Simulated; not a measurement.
# Be2Br: a trial structure relaxed, part 2 of 2

Aim: relax Be2Br from this start, random cell with space group P2/m (No. 10), and see where it ends.

DFT PBE, scalar-relativistic, plane waves, PAW. Earlier steps stand in the parts before.

## Step 3: Full relaxation

input.yaml

```yaml
crystal:
  lattice:
    - [1.6796403335, -8.5856718765, 0.0]
    - [1.6796403335, 8.5856718765, 0.0]
    - [0.0, 0.0, 4.2682377698]
  atoms:
    - { symbol: Be, position: [0.5646190701, 0.4353809299, 0.2403377454] }
    - { symbol: Be, position: [0.5646190701, 0.4353809299, 0.7596622546] }
    - { symbol: Be, position: [0.4353809299, 0.5646190701, 0.2403377454] }
    - { symbol: Be, position: [0.4353809299, 0.5646190701, 0.7596622546] }
    - { symbol: Br, position: [0.1397800267, 0.8602199733, 0.5] }
    - { symbol: Br, position: [0.8602199733, 0.1397800267, 0.5] }
basis:
  ecutwfc: 420
kpoints:
  mp_grid: { grid: [12, 12, 10] }
hamiltonian:
  xc: pbe
scf:
  occupations: { method: gaussian, width: 0.1 }
output:
  forces: true
  stress: true
  eigenvalues: true
relax:
  adjacent_minimum: "off"
  f_tol: 0.01
  max_steps: 80
  cell: { stress_tol: 0.05 }
```

The run is started by

```bash
$ dft run input.yaml --threads 1 --pin off --max-ram 2560MiB --backend cpu --events-out ev --progress --plain --runs-dir out
```

The program printed:

```text
Warning: RAYON_NUM_THREADS=1 ignored (pool sized by the plan → 1); use --threads N
basis.fft_grid_basis auto: the FFT boxes are laid along the combinations [[1, 1, 0], [0, 1, 0], [0, 0, 1]] of the cell's own vectors, 3.359, 8.748 and 4.268 Å long. The dense box has 24×60×30 points. Along the cell's own vectors, as sized, it would have 60×60×30, 2.50 times as many. Of the 8 symmetry operations that the crystal satisfies within crystal.symmetry.tolerance (time reversal apart; of a slab, those that keep its plane) the dense box along the cell's own vectors carries 8, and the one as laid loses 4 of those. basis.fft_grid_basis: typed keeps the cell's own vectors: state it where this run's energies or levels are differenced outside the engine with another run's, or held beside a run that keeps those vectors.
Engine: dft, aarch64-unknown-linux-gnu
Pseudopotentials: kind: paw
Pseudopotential: Be, paw, valence charge 2, recommended cutoff 420 eV (normal), Be.paw
Pseudopotential: Br, paw, valence charge 7, recommended cutoff 420 eV (normal), Br.paw
Functional definition: PBE
  parameter kappa = 0.804
  parameter beta = 0.06672455060314922
  exchange = pbe_x(kappa = kappa, mu = beta*pi^2/3)
  correlation = pbe_c(beta = beta)
Crystal: 6 atoms, lattice volume = 123.103 Å³
Basis set: ecut = 420 eV, 2403 PW (Γ), FFT grids on a1+a2, a2, a3, exchange–correlation on 48×120×60 points (8 copies of the dense FFT grid, shifted against one another)
Bands: 17, of which v1, the nominal top of the filled ones, is band 11 counted from 1 (10 counted from 0)
Symmetry: 8 space group operations
Space group: Cmmm (ITA 65), of the structure as read, at distance tolerance 5.0e-5 Å
k-points: 258 of 1440
Non-local potential: Be, projectors of the file, l = 0: 2, l = 1: 2, l = 2: 1
Non-local potential: Br, projectors of the file, l = 0: 2, l = 1: 2, l = 2: 2
PAW form: soft (Blöchl's): semilocal exchange-correlation on the pseudo side does not see the compensation charge
PAW one-centre angular grid: Be, 110 points (default); XC on 64 Gauss nodes
PAW one-centre angular grid: Br, 110 points (default); XC on 64 Gauss nodes
Initial density: superposition of atomic densities (neutral atoms: chi_scale 0, normalization atom), corrected by the library's trained network
Initial wavefunctions: pseudopotential atomic-orbital guess
Functional: x = pbe(κ = 0.804, μ = 0.2195149727645171), c = pbe(β = 0.06672455060314922)
SCF iter   1: F=—  HF=-5934.864187 eV  |F-HF|=—  |Δ(HF+E_count)|=         —  Δρ=6.83e-3  dr2=1.43e-1  ethr=1.77e-3  ⟨swp⟩=8.0  Hψ=30694  notcnv=0
preconditioner: auto → LDOS  [metal: Δε(μ)=0.002 eV  Ē_g=7.469 eV  σ=0.100 eV  W_gap=0.01  n_scr=14 (ndim 8)  ℏωp=14.2 eV  f_vac=0.071  D(μ)=1.88/eV (n_scr^D=10)  β→1.0]
SCF iter   2: F=—  HF=-5934.833206 eV  |F-HF|=—  |Δ(HF+E_count)|=   3.10e-2  Δρ=3.28e-3  dr2=1.96e-2  ethr=6.50e-4  ⟨swp⟩=2.8  Hψ=9751  notcnv=0  defer=333
SCF iter   3: F=—  HF=-5934.833501 eV  |F-HF|=—  |Δ(HF+E_count)|=   2.94e-4  Δρ=1.96e-3  dr2=1.23e-2  ethr=8.93e-5  ⟨swp⟩=2.0  Hψ=7216  notcnv=0  defer=333
SCF iter   4: F=—  HF=-5934.831884 eV  |F-HF|=—  |Δ(HF+E_count)|=   1.62e-3  Δρ=5.89e-4  dr2=3.38e-4  ethr=5.61e-5  ⟨swp⟩=2.1  Hψ=6356  notcnv=0  defer=333
SCF iter   5: F=—  HF=-5934.832109 eV  |F-HF|=—  |Δ(HF+E_count)|=   2.25e-4  Δρ=1.71e-4  dr2=1.26e-5  ethr=1.53e-6  ⟨swp⟩=2.0  Hψ=6654  notcnv=0  defer=333
SCF iter   6: F=—  HF=-5934.832219 eV  |F-HF|=—  |Δ(HF+E_count)|=   1.10e-4  Δρ=4.11e-5  dr2=1.12e-6  ethr=5.72e-8  ⟨swp⟩=2.0  Hψ=6681  notcnv=0  defer=332
SCF iter   7: F=-5934.832220 eV  HF=-5934.832220 eV  |F-HF|=9.45e-8  |Δ(HF+E_count)|=   1.36e-6  Δρ=1.12e-5  dr2=5.92e-8  ethr=4.55e-10  ⟨swp⟩=9.7  Hψ=27157  notcnv=0
SCF 1 converged in 7 iterations: F = -5934.832220 eV  dr2 = 5.92e-8
relax step   1: F+E_penalty+E_count = -5934.83222013 eV  Δ(F+E_penalty+E_count) = +0.000e0 eV  max|allowed force component| = 9.464e-2 eV/Å  Δτ_max = 0.0000 Å  P = +0.132 GPa  Ω = 123.103 Å³  (7 SCF iters, dr2 threshold 1.00e-7 eV, accepted)
Crystal: 6 atoms, lattice volume = 124.920 Å³
Basis set: ecut = 420 eV, 2443 PW (Γ), FFT grids on a1+a2, a2, a3, exchange–correlation on 48×120×60 points (8 copies of the dense FFT grid, shifted against one another)
Initial density: handed on by an earlier stage of this run
Initial wavefunctions: those handed on with the density
iter 1 solved again at ethr=7.92e-5 eV; its pass at ethr=3.10e-3 eV (dr2=1.74e-2 eV) is discarded
SCF iter   1: F=—  HF=-5934.840824 eV  |F-HF|=—  |Δ(HF+E_count)|=         —  Δρ=2.07e-3  dr2=1.64e-2  ethr=7.92e-5  ⟨swp⟩=1.0  Hψ=30240  notcnv=0
preconditioner: auto → LDOS  [metal: Δε(μ)=0.006 eV  Ē_g=7.489 eV  σ=0.100 eV  W_gap=0.03  n_scr=14 (ndim 8)  ℏωp=14.1 eV  f_vac=0.094  D(μ)=2.69/eV (n_scr^D=14)  β→1.0]
SCF iter   2: F=—  HF=-5934.837562 eV  |F-HF|=—  |Δ(HF+E_count)|=   3.26e-3  Δρ=1.36e-3  dr2=4.09e-3  ethr=7.44e-5  ⟨swp⟩=2.0  Hψ=7340  notcnv=0
SCF iter   3: F=—  HF=-5934.836699 eV  |F-HF|=—  |Δ(HF+E_count)|=   8.63e-4  Δρ=5.56e-4  dr2=1.17e-3  ethr=1.86e-5  ⟨swp⟩=2.0  Hψ=7137  notcnv=0
SCF iter   4: F=—  HF=-5934.836640 eV  |F-HF|=—  |Δ(HF+E_count)|=   5.89e-5  Δρ=2.36e-4  dr2=1.55e-4  ethr=5.30e-6  ⟨swp⟩=2.3  Hψ=6542  notcnv=0
SCF iter   5: F=—  HF=-5934.836691 eV  |F-HF|=—  |Δ(HF+E_count)|=   5.16e-5  Δρ=7.04e-5  dr2=1.05e-5  ethr=7.05e-7  ⟨swp⟩=2.6  Hψ=6443  notcnv=0
SCF iter   6: F=-5934.836693 eV  HF=-5934.836693 eV  |F-HF|=2.74e-7  |Δ(HF+E_count)|=   1.98e-6  Δρ=1.62e-5  dr2=4.07e-7  ethr=2.54e-9  ⟨swp⟩=6.2  Hψ=26257  notcnv=0
SCF 2 converged in 6 iterations: F = -5934.836693 eV  dr2 = 4.07e-7
relax step   2: F+E_penalty+E_count = -5934.83669345 eV  Δ(F+E_penalty+E_count) = -4.473e-3 eV  max|allowed force component| = 2.340e-2 eV/Å  Δτ_max = 0.0401 Å  P = +0.073 GPa  Ω = 124.920 Å³  energy of the carried Pulay correction = -1.654e-4 eV  (6 SCF iters, dr2 threshold 5.60e-7 eV, accepted)
Crystal: 6 atoms, lattice volume = 125.918 Å³
Basis set: ecut = 420 eV, 2459 PW (Γ), FFT grids on a1+a2, a2, a3, exchange–correlation on 48×120×60 points (8 copies of the dense FFT grid, shifted against one another)
iter 1 solved again at ethr=1.70e-5 eV; its pass at ethr=3.10e-3 eV (dr2=3.74e-3 eV) is discarded
SCF iter   1: F=—  HF=-5934.838875 eV  |F-HF|=—  |Δ(HF+E_count)|=         —  Δρ=9.32e-4  dr2=3.69e-3  ethr=1.70e-5  ⟨swp⟩=2.2  Hψ=30693  notcnv=0
preconditioner: auto → LDOS  [metal: Δε(μ)=0.003 eV  Ē_g=7.471 eV  σ=0.100 eV  W_gap=0.01  n_scr=14 (ndim 8)  ℏωp=14.0 eV  f_vac=0.098  D(μ)=2.69/eV (n_scr^D=14)  β→1.0]
SCF iter   2: F=—  HF=-5934.838215 eV  |F-HF|=—  |Δ(HF+E_count)|=   6.60e-4  Δρ=6.50e-4  dr2=9.91e-4  ethr=1.68e-5  ⟨swp⟩=2.0  Hψ=6640  notcnv=0
SCF iter   3: F=—  HF=-5934.838014 eV  |F-HF|=—  |Δ(HF+E_count)|=   2.01e-4  Δρ=2.66e-4  dr2=2.57e-4  ethr=4.50e-6  ⟨swp⟩=2.0  Hψ=6907  notcnv=0
SCF iter   4: F=—  HF=-5934.838005 eV  |F-HF|=—  |Δ(HF+E_count)|=   9.19e-6  Δρ=1.08e-4  dr2=3.44e-5  ethr=1.17e-6  ⟨swp⟩=2.2  Hψ=6928  notcnv=0
SCF iter   5: F=—  HF=-5934.838022 eV  |F-HF|=—  |Δ(HF+E_count)|=   1.72e-5  Δρ=3.18e-5  dr2=2.14e-6  ethr=1.57e-7  ⟨swp⟩=2.5  Hψ=6291  notcnv=0
SCF iter   6: F=-5934.838023 eV  HF=-5934.838023 eV  |F-HF|=6.03e-8  |Δ(HF+E_count)|=   4.80e-7  Δρ=7.84e-6  dr2=9.56e-8  ethr=1.13e-9  ⟨swp⟩=5.1  Hψ=23708  notcnv=0
SCF 3 converged in 6 iterations: F = -5934.838023 eV  dr2 = 9.56e-8
relax step   3: F+E_penalty+E_count = -5934.83802265 eV  Δ(F+E_penalty+E_count) = -1.329e-3 eV  max|allowed force component| = 1.596e-2 eV/Å  Δτ_max = 0.0162 Å  P = +0.051 GPa  Ω = 125.918 Å³  energy of the carried Pulay correction = -2.551e-4 eV  (6 SCF iters, dr2 threshold 2.49e-7 eV, accepted)
[... 12 lines left out ...]
relax step   4: F+E_penalty+E_count = -5934.83904381 eV  Δ(F+E_penalty+E_count) = -1.021e-3 eV  max|allowed force component| = 1.884e-2 eV/Å  Δτ_max = 0.0272 Å  P = +0.044 GPa  Ω = 127.467 Å³  energy of the carried Pulay correction = -3.932e-4 eV  (7 SCF iters, dr2 threshold 1.26e-7 eV, accepted)
[... 12 lines left out ...]
relax step   5: F+E_penalty+E_count = -5934.83936826 eV  Δ(F+E_penalty+E_count) = -3.244e-4 eV  max|allowed force component| = 1.316e-2 eV/Å  Δτ_max = 0.0170 Å  P = +0.005 GPa  Ω = 128.527 Å³  energy of the carried Pulay correction = -4.866e-4 eV  (7 SCF iters, dr2 threshold 3.07e-8 eV, accepted)
[... 12 lines left out ...]
relax step   6: F+E_penalty+E_count = -5934.83946264 eV  Δ(F+E_penalty+E_count) = -9.438e-5 eV  max|allowed force component| = 2.750e-3 eV/Å  Δτ_max = 0.0172 Å  P = +0.008 GPa  Ω = 129.520 Å³  energy of the carried Pulay correction = -5.734e-4 eV  (7 SCF iters, dr2 threshold 1.08e-8 eV, accepted)
[... 13 lines left out ...]
relax step   7: F+E_penalty+E_count = -5934.83944691 eV  Δ(F+E_penalty+E_count) = +1.573e-5 eV  max|allowed force component| = 6.210e-4 eV/Å  Δτ_max = 0.0065 Å  P = +0.001 GPa  Ω = 129.922 Å³  energy of the carried Pulay correction = -6.084e-4 eV  (9 SCF iters, accepted)
Basis set: ecut = 420 eV, 2533 PW (Γ), FFT grids on a1+a2, a2, a3, exchange–correlation on 48×128×60 points (8 copies of the dense FFT grid, shifted against one another)
Initial wavefunctions: pseudopotential atomic-orbital guess (no wavefunctions were taken with the density)
iter 1 solved again at ethr=1.62e-6 eV; its pass at ethr=3.10e-3 eV (dr2=3.57e-4 eV) is discarded
SCF iter   1: F=—  HF=-5934.840132 eV  |F-HF|=—  |Δ(HF+E_count)|=         —  Δρ=3.24e-5  dr2=1.93e-7  ethr=1.62e-6  ⟨swp⟩=3.1  Hψ=42806  notcnv=0
eigensolver tolerance schedule: the retry pair's looser diagonalisation over-reported the residual by 1843.26 of it (diagonalisation noise at 27.28 of the residual, at the tolerance the schedule requests for it); recorded, not acted on — ethr = c·dr2/N_el stays at c = 1.0e-1
preconditioner: auto → LDOS  [metal: Δε(μ)=0.008 eV  Ē_g=7.450 eV  σ=0.100 eV  W_gap=0.05  n_scr=18 (ndim 8)  ℏωp=13.8 eV  f_vac=0.125  D(μ)=2.63/eV (n_scr^D=14)  β→1.0]
SCF iter   2: F=—  HF=-5934.840173 eV  |F-HF|=—  |Δ(HF+E_count)|=   4.09e-5  Δρ=5.65e-6  dr2=6.48e-8  ethr=8.79e-10  ⟨swp⟩=3.3  Hψ=10255  notcnv=0
SCF iter   3: F=—  HF=-5934.840173 eV  |F-HF|=—  |Δ(HF+E_count)|=   9.85e-9  Δρ=1.77e-6  dr2=6.82e-9  ethr=2.94e-10  ⟨swp⟩=2.5  Hψ=7422  notcnv=0
SCF iter   4: F=—  HF=-5934.840173 eV  |F-HF|=—  |Δ(HF+E_count)|=  1.69e-10  Δρ=5.13e-7  dr2=9.09e-10  ethr=3.10e-11  ⟨swp⟩=2.1  Hψ=6862  notcnv=0
SCF iter   5: F=—  HF=-5934.840173 eV  |F-HF|=—  |Δ(HF+E_count)|=  3.46e-11  Δρ=2.25e-7  dr2=1.27e-10  ethr=4.13e-12  ⟨swp⟩=2.7  Hψ=7466  notcnv=0
SCF iter   6: F=-5934.840173 eV  HF=-5934.840173 eV  |F-HF|=6.37e-12  |Δ(HF+E_count)|=  1.00e-11  Δρ=8.36e-8  dr2=1.67e-11  ethr=1.00e-12  ⟨swp⟩=6.0  Hψ=19202  notcnv=0
SCF 8 converged in 6 iterations: F = -5934.840173 eV  dr2 = 1.67e-11
relax step   8: F+E_penalty+E_count = -5934.84017285 eV  Δ(F+E_penalty+E_count) = -7.259e-4 eV  max|allowed force component| = 4.899e-4 eV/Å  Δτ_max = 0.0000 Å  P = +0.004 GPa  Ω = 129.922 Å³  stress off target by 8.18e-3 GPa  SCF on the basis re-selected at this cell (its energy is not comparable with the rows above)  (6 SCF iters)
basis re-selected at this cell: Δ(F+E_penalty+E_count) = -7.259e-4 eV, ΔP = +0.003 GPa vs the last step (what re-selecting the basis moved, of the pressure what is left beyond the Pulay correction that the steps carried, after the strain that the cell walked since its last selection, with what the two solves' SCF thresholds leave and, on support functions, any second-order correction that the steps lacked; it is no measure of the basis error at this ecutwfc). The dense FFT grid was sized anew with the basis: this SCF ran on 24×64×30 points, the steps before it on 24×60×30, so part of this shift can come from that change (see relax.cell in the input reference). This SCF's stress stands 8.18e-3 GPa from its target on what of the cell is left free (relax.cell.stress_tol is 5.00e-2 GPa) and its largest allowed force component is 4.90e-4 eV/Å (relax.f_tol is 1.00e-2 eV/Å): within both
SCF converged after 6 iterations
Free energy (F): -5934.840173 eV
Harris-Foulkes:  -5934.840173 eV  (|F-HF|=6.37e-12)
Internal energy: -5934.827044 eV  (E = F + TS)
E sigma→0 (E₀):  -5934.833608 eV
Entropy (-TS):   -0.013129 eV (-2.188 meV/atom)
Fermi energy:    3.909503 eV
--- Per-component energies (eV) ---
  E_band       = -72.380722
  E_kinetic    = 336.774924
  E_local      = -681.204035  (includes V_loc(G=0)·N_el)
  E_nonlocal   = 160.854784
  E_hartree    = 211.008892
  E_xc         = -601.263300
  E_vxc        = -281.582202  (∫ρ·V_xc dr)
  E_paw        = -4731.818138  (= ΣΔE_a)
  E_vpaw       = -29.241981  (= ΣTr[D̂ρ^β])
  E_aug_tail   = -0.000002  (compensation charges beyond the density's cutoff)
  E_ewald      = -629.180169
  E_smearing   = -0.013129  (= −TS)
  E_closure    = 0.000000  (closes the sum)
  Σ components = -5934.840173   (vs F -5934.840173, Δ=0.00e0)
--- Forces (eV/Å), atoms counted from 1 ---
  atom   1  Be     0.00000000     0.00048989    -0.00048846
  atom   2  Be    -0.00000000     0.00048989     0.00048846
  atom   3  Be     0.00000000    -0.00048989    -0.00048846
  atom   4  Be    -0.00000000    -0.00048989     0.00048846
  atom   5  Br     0.00000000    -0.00038779    -0.00000000
  atom   6  Br    -0.00000000     0.00038779     0.00000000
  max |Σ_I F_I| component: 2.17e-19 eV/Å
--- Stress (GPa, compression-positive) ---
        0.001871      -0.000000      -0.000000
       -0.000000       0.008184      -0.000000
       -0.000000      -0.000000       0.002906
  P = ⅓ Tr σ = 0.0043 GPa (0.043 kbar)
--- Band table (eV; the first three rows and the last of 258) ---
  k-point 0: bands = ["-13.9615", "-13.9125", "-3.8705", "-2.2740", "-1.5854", "-1.5046", "-0.6380", "-0.5696", "-0.5588", "2.0202", "2.3095", "4.3831", "5.2129", "5.3445", "7.0707", "7.7054", "8.7118"]
  k-point 1: bands = ["-13.9542", "-13.9055", "-3.8381", "-2.2687", "-1.8347", "-1.6712", "-0.6250", "-0.5480", "-0.4461", "2.0399", "2.5417", "4.3156", "5.3520", "5.4425", "7.0909", "7.7974", "8.6902"]
  k-point 2: bands = ["-13.9349", "-13.8871", "-3.7474", "-2.3077", "-2.2804", "-2.0123", "-0.5902", "-0.5194", "-0.2758", "1.9301", "3.0701", "4.5376", "5.3715", "5.8130", "7.1458", "7.9360", "8.6656"]
  k-point 257: bands = ["-13.8648", "-13.8569", "-3.2649", "-3.1808", "-2.8837", "-2.3820", "-0.5106", "-0.4267", "-0.1064", "1.6394", "3.9768", "5.1243", "5.9498", "6.4609", "7.3074", "7.6803", "8.6911"]
--- Relaxed structure (7 steps of the walk, 7 accepted, 1 SCFs on fresh bases) ---
  F+E_penalty+E_count = -5934.84017285 eV   max|allowed force component| = 4.899e-4 eV/Å   (the final SCF, on the basis selected at the relaxed cell)
  cell:  # Å, volume = 129.9224 Å³
    - [1.6840802720395533, -9.03592291771561, -2.5071034938443675e-17]
    - [1.6840802720395533, 9.03592291771561, 2.5071034938443675e-17]
    - [-4.750841541142686e-34, 1.2463688316011399e-17, 4.268928078107739]
  atoms:
    - { symbol: Be, position: [0.5607916888356506, 0.43920831116434933, 0.2402116748940532] }
    - { symbol: Be, position: [0.5607916888356506, 0.43920831116434933, 0.759788325105947] }
    - { symbol: Be, position: [0.43920831116434933, 0.5607916888356506, 0.2402116748940532] }
    - { symbol: Be, position: [0.43920831116434933, 0.5607916888356506, 0.759788325105947] }
    - { symbol: Br, position: [0.13254485579967035, 0.8674551442003295, 0.5] }
    - { symbol: Br, position: [0.8674551442003295, 0.13254485579967035, 0.5] }
```

Wall time 6.2 min (1 thread of Arm Neoverse V1, shared host); peak memory 0.73 GiB.

The steps of the relaxation:

```csv
step,energy from step 1 (eV/cell),largest force component (eV/Å),pressure (GPa),volume (Å³)
1,0.0000,0.0946,0.13,123.10
2,-0.0045,0.0234,0.07,124.92
3,-0.0058,0.0160,0.05,125.92
4,-0.0068,0.0188,0.04,127.47
5,-0.0071,0.0132,0.00,128.53
6,-0.0072,0.0027,0.01,129.52
7,-0.0072,0.0006,0.00,129.92
8,-0.0080,0.0005,0.00,129.92
```

Step 1 is the start. Step 8 repeats the geometry before it on a plane-wave basis chosen anew for that cell, so its energy need not be comparable with the rows above.

Lengths and angles in the start's conventional setting:

|  | before | after | change |
| --- | --- | --- | --- |
| a (Å) | 3.359 | 3.368 | +0.3 % |
| b (Å) | 17.171 | 18.072 | +5.2 % |
| c (Å) | 4.268 | 4.269 | 0.0 % |
| volume (Å³/atom) | 20.52 | 21.65 | +5.5 % |
| shortest distance (Å) | 2.052 | 2.051 | 0.0 % |
| space group (0.01 Å) | Cmmm | Cmmm | same |

The run keeps the 8 symmetry operations of the start, so it could not have lowered the symmetry.

## Step 4: Variant: occupations.method tetrahedron_uncorrected, width left out

input.yaml

```yaml
crystal:
  lattice:
    - [1.684080272, -9.0359229177, 0.0]
    - [1.684080272, 9.0359229177, 0.0]
    - [0.0, 0.0, 4.2689280781]
  atoms:
    - { symbol: Be, position: [0.5607916888, 0.4392083112, 0.2402116749] }
    - { symbol: Be, position: [0.5607916888, 0.4392083112, 0.7597883251] }
    - { symbol: Be, position: [0.4392083112, 0.5607916888, 0.2402116749] }
    - { symbol: Be, position: [0.4392083112, 0.5607916888, 0.7597883251] }
    - { symbol: Br, position: [0.1325448558, 0.8674551442, 0.5] }
    - { symbol: Br, position: [0.8674551442, 0.1325448558, 0.5] }
basis:
  ecutwfc: 420
kpoints:
  mp_grid: { grid: [12, 12, 10] }
hamiltonian:
  xc: pbe
scf:
  occupations: { method: tetrahedron_uncorrected }
output:
  forces: true
  eigenvalues: true
  stress: true
```

The run is started by

```bash
$ dft run input.yaml --threads 1 --pin off --max-ram 2560MiB --backend cpu --events-out ev --progress --plain --runs-dir out
```

The program printed (excerpt; [...] marks lines left out):

```text
Warning: RAYON_NUM_THREADS=1 ignored (pool sized by the plan → 1); use --threads N
[...]
[... 4 set-up lines as earlier in the session ...]
[...]
Crystal: 6 atoms, lattice volume = 129.922 Å³
Basis set: ecut = 420 eV, 2533 PW (Γ), FFT grids on a1+a2, a2, a3, exchange–correlation on 48×128×60 points (8 copies of the dense FFT grid, shifted against one another)
Bands: 17, of which v1, the nominal top of the filled ones, is band 11 counted from 1 (10 counted from 0)
[... 1 set-up line as earlier in the session ...]
Space group: Cmmm (ITA 65), of the structure as read, at distance tolerance 5.1e-5 Å
k-points: 258 of 1440
[...]
SCF converged after 9 iterations
Free energy (F): -5934.827888 eV
[...]
E sigma→0 (E₀):  -5934.827888 eV
Entropy (-TS):   -0.000038 eV (-0.006 meV/atom)
Fermi energy:    3.935175 eV
[...]
--- Forces (eV/Å), atoms counted from 1 ---
  atom   1  Be     0.00000000    -0.03096539    -0.00989397
  atom   2  Be    -0.00000000    -0.03096539     0.00989397
  atom   3  Be     0.00000000     0.03096539    -0.00989397
  atom   4  Be    -0.00000000     0.03096539     0.00989397
  atom   5  Br     0.00000000    -0.01595228     0.00000000
  atom   6  Br    -0.00000000     0.01595228     0.00000000
[...]
--- Stress (GPa, compression-positive) ---
        0.106514      -0.000000      -0.000000
       -0.000000       0.273107      -0.000000
       -0.000000      -0.000000       0.072477
  P = ⅓ Tr σ = 0.1507 GPa (1.507 kbar)
--- Band table (eV; the first three rows and the last of 258) ---
  k-point 0: bands = ["-13.9571", "-13.9080", "-3.8716", "-2.2724", "-1.5791", "-1.4981", "-0.6352", "-0.5649", "-0.5558", "2.0239", "2.3237", "4.3883", "5.2093", "5.3455", "7.0709", "7.7067", "8.7136"]
[...]
```

Wall time 49 s (1 thread of Arm Neoverse V1, shared host); peak memory 0.68 GiB.

```csv
run,ending,energy change,pressure (GPa),gap (eV),force (eV/Å),cycles,time
step 3,converged,0,0.0,0.00,0.00,-,6.2 min
variant,converged,+1.0 meV/atom (σ→0),0.2,0.00,0.03,9,49 s
```

Changing the smearing moves the energy by +1.0 meV/atom (σ→0 values), and the largest force goes from 0.00 to 0.03 eV/Å.

## Step 5: Results

The summary covers parts 1 to 2. Changes of volume or cell count from the first structure of part 1.

Formation energies count from the elements, computed with the same settings in runs not shown here.

```
                          quantity                                                                       value
               cell (conventional)  a = 3.368 Å, b = 18.072 Å, c = 4.269 Å, α = 90.00°, β = 90.00°, γ = 90.00°
                       space group                                                               Cmmm (No. 65)
                            volume                                                               21.65 Å³/atom
                   gap on the mesh                                                                none (metal)
formation energy from the elements                                                              +0.432 eV/atom
```

The structure ended in another space group than at the start: P2/m to Cmmm. The formation energy of +0.43 eV/atom is positive, so the elements lie lower than this structure; another structure of the compound can lie lower. Spin polarisation is off in the runs that give these values; a magnetic solution could lie lower. Where a structure here is layered, its layers are held mostly by dispersion, which this level lacks, so their spacing and the stiffness across them are unreliable there.
